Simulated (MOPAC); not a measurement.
# PM3 run of C2H4OSe (SMILES [SeH]C1CO1)

What is the vertical ionisation energy of C2H4OSe at PM3? 

The results are computed with MOPAC 23.2.5.

1 further run of the same task is left out (set aside as unsound or not needed).

## (1) The system as given

C2H4OSe: 8 atoms, total charge 0, spin state singlet. SMILES: `[SeH]C1CO1`. The shape was relaxed beforehand at PM3. This is one conformer, not always the lowest.

Bond lengths: Se1–C2 1.935 Å, C2–C3 1.479 Å, C2–O4 1.418 Å, C3–O4 1.434 Å, Se1–H5 1.472 Å, C2–H6 1.098 Å, C3–H7 1.096 Å, C3–H8 1.099 Å. Some angles: Se1–C2–C3 115.0°, Se1–C2–O4 112.1°, C3–C2–O4 59.3°, C2–C3–O4 58.2°, C2–O4–C3 62.5°, Se1–C2–H6 115.2°, C3–C2–H6 124.9°, O4–C2–H6 117.8°, C2–Se1–H5 97.2°, C2–C3–H7 121.9°.

## (2) Vibrational wavenumbers at PM3

c2h4ose.mop

```
SINGLET FORCE CHARGE=0 THERMO(298,398,100) PM3 AUX(PRECISION=6) THREADS=1
frequencies of C2H4OSe
[SeH]C1CO1
Se    -0.123847 1     0.664309 1     1.802906 1
C     -0.439017 1     0.318402 1    -0.074819 1
C      0.676844 1    -0.345822 1    -0.783592 1
O      0.435258 1     1.062191 1    -0.907285 1
H     -1.247241 1    -0.129106 1     2.326704 1
H     -1.494966 1     0.254642 1    -0.367546 1
H      0.513071 1    -0.952573 1    -1.682109 1
H      1.581534 1    -0.640357 1    -0.234368 1
```

Started as:

```console
$ mopac c2h4ose.mop
```

c2h4ose.out:

```text
MOPAC v23.2.5
PM3 CALCULATION RESULTS
[...]
           Empirical Formula: C2 H4 O Se  =     8 atoms
      MOLECULAR POINT GROUP   :   C1
[...]
 DIPOLE           X         Y         Z       TOTAL
 POINT-CHG.     0.238     0.635     1.523     1.667
 HYBRID         0.891    -0.620     0.831     1.367
 SUM            1.129     0.015     2.354     2.611
          GRADIENT NORM =   0.07426
[...]
          ZERO POINT ENERGY      32.428 KCAL/MOL
[...]
 FREQUENCY            82.45         C 3 -- O 4         +21.3% (273.5%)      0.2%
[...]
 FREQUENCY           233.21         C 2 -- C 3         +18.4% (290.7%)      0.1%
[...]
 FREQUENCY          1638.68         Se1 -- H 5         +96.4% ( 99.2%)     99.9%
[...]
 FREQUENCY          3029.91         C 3 -- H 8         +59.6% ( 79.4%)     99.8%
[...]
 FREQUENCY          3036.18         C 2 -- H 6         +57.9% ( 77.0%)    100.0%
[...]
 FREQUENCY          3049.42         C 3 -- H 7         +88.2% ( 95.8%)    100.0%
[...]
   TEMP. (K)   PARTITION FUNCTION   H.O.F.    ENTHALPY  HEAT CAPACITY ENTROPY
                                   KCAL/MOL   CAL/MOLE    CAL/K/MOL  CAL/K/MOL
 298.00  VIB.     0.7176D+01                  1425.6159    10.1136     8.7001
         ROT.     0.8155D+05                   888.2803     2.9808    25.4541
         INT.     0.5852D+06                  2313.8962    13.0944    34.1543
         TRA.     0.1319D+28                  1480.4672     4.9680    40.3332
         TOT.                        3.483    3794.3634    18.0624    74.4874
 298.00  VIB.     0.7176D+01                  1425.6159    10.1136     8.7001
         ROT.     0.8155D+05                   888.2803     2.9808    25.4541
[...]
           FORCE CONSTANT IN CARTESIAN COORDINATES (Millidynes/A)
    ATOM   CHEMICAL       X               Y               Z
   NUMBER   SYMBOL  FORCE CONSTANT  FORCE CONSTANT  FORCE CONSTANT
      1      Se        3.319178        0.657135        1.532519
      2       C        6.170507        9.988767        5.440995
      3       C        8.352533       10.845864        5.531009
      4       O        1.796426        2.638033        8.263697
      5       H        0.347201        0.394584        1.150786
      6       H        1.482461        3.686934        1.073268
      7       H        4.445784        0.789606        1.096384
      8       H        2.075715        3.644344        0.553241
[...]
 * JOB ENDED NORMALLY *
[...]
```

It took 0.06 s on 1 thread of Intel Xeon 6975P-C (Granite Rapids), shared host.

## (3) The doublet cation: the energy at PM3

Edit c2h4ose.mop of step 2 so:

```diff
@@ -1,4 +1,4 @@
-SINGLET FORCE CHARGE=0 THERMO(298,398,100) PM3 AUX(PRECISION=6) THREADS=1
-frequencies of C2H4OSe
-[SeH]C1CO1
+DISP UHF 1SCF CHARGE=1 PM3 AUX(PRECISION=6) T=10M THREADS=1
+C2H4OSe
+
 Se    -0.123847 1     0.664309 1     1.802906 1
```

Started as:

```console
$ mopac c2h4ose.mop
```

c2h4ose.out:

```text
MOPAC v23.2.5
PM3 CALCULATION RESULTS
[...]
           Empirical Formula: C2 H4 O Se  =     8 atoms
      MOLECULAR POINT GROUP   :   C1
[...]
     SCF FIELD WAS ACHIEVED
[...]
                              SUM =        214.80023 KCAL/MOL = FINAL HEAT OF FORMATION
          TOTAL ENERGY            =       -776.35132 EV
          ELECTRONIC ENERGY       =      -2211.15011 EV
          CORE-CORE REPULSION     =       1434.79879 EV
          COSMO AREA              =        107.93 SQUARE ANGSTROMS
          COSMO VOLUME            =         94.38 CUBIC ANGSTROMS
          IONIZATION POTENTIAL    =         16.399777 EV
          ALPHA SOMO LUMO (EV)    =        -16.565 -7.478
          BETA  SOMO LUMO (EV)    =        -16.400 -8.744
          NO. OF ALPHA ELECTRONS  =         12
          NO. OF BETA  ELECTRONS  =         11
          MOLECULAR WEIGHT        =        123.0130         POINT GROUP:  C1
[...]
                             CARTESIAN COORDINATES
   1   Se       -0.123847000     0.664309000     1.802906000
   2    C       -0.439017000     0.318402000    -0.074819000
   3    C        0.676844000    -0.345822000    -0.783592000
   4    O        0.435258000     1.062191000    -0.907285000
   5    H       -1.247241000    -0.129106000     2.326704000
   6    H       -1.494966000     0.254642000    -0.367546000
   7    H        0.513071000    -0.952573000    -1.682109000
   8    H        1.581534000    -0.640357000    -0.234368000
           Empirical Formula: C2 H4 O Se  =     8 atoms
      MOLECULAR POINT GROUP   :   C1
[...]
              NET ATOMIC CHARGES AND DIPOLE CONTRIBUTIONS
  ATOM NO.   TYPE          CHARGE      No. of ELECS.   s-Pop       p-Pop
    1         Se           0.722089        5.2779     1.87644     3.40147
    2          C          -0.122483        4.1225     1.21890     2.90358
    3          C           0.080478        3.9195     1.16601     2.75351
    4          O          -0.144647        6.1446     1.89585     4.24880
    5          H           0.063715        0.9363     0.93628
    6          H           0.173820        0.8262     0.82618
    7          H           0.126748        0.8733     0.87325
    8          H           0.100280        0.8997     0.89972
 DIPOLE           X         Y         Z       TOTAL
 POINT-CHG.    -0.744    -2.111     1.302     2.590
 HYBRID        -0.988    -0.461    -0.311     1.134
 SUM           -1.732    -2.572     0.991     3.256
[...]
                    (S**2)  =    0.882965
[...]
 * JOB ENDED NORMALLY *
[...]
```

Wall time 0.02 s (1 thread of Intel Xeon 6975P-C (Granite Rapids), shared host).

## (4) What came out

Level: PM3.

```
                                          quantity           value
                     run 2, PM3: heat of formation    3.5 kcal/mol
            run 2, PM3: lowest harmonic wavenumber         82 cm⁻¹
           run 2, PM3: highest harmonic wavenumber       3049 cm⁻¹
                     run 2, PM3: zero-point energy    135.7 kJ/mol
                      doublet cation: total energy    -28.53038 Eh
        doublet cation: HOMO energy (over α and β)       -16.40 eV
        doublet cation: LUMO energy (over α and β)        -8.74 eV
                 doublet cation: heat of formation  214.8 kcal/mol
                              doublet cation: ⟨S²⟩           0.883
vertical ionisation energy (to the doublet cation)        9.164 eV
```

What this shows: The vertical ionisation energy comes to 9.16 eV (211 kcal/mol). All 18 modes (run 2, PM3) are real, so the shape is a minimum at this level. ⟨S²⟩ (doublet cation) is 0.88 where a pure doublet has 0.75: the reference is spin-contaminated.
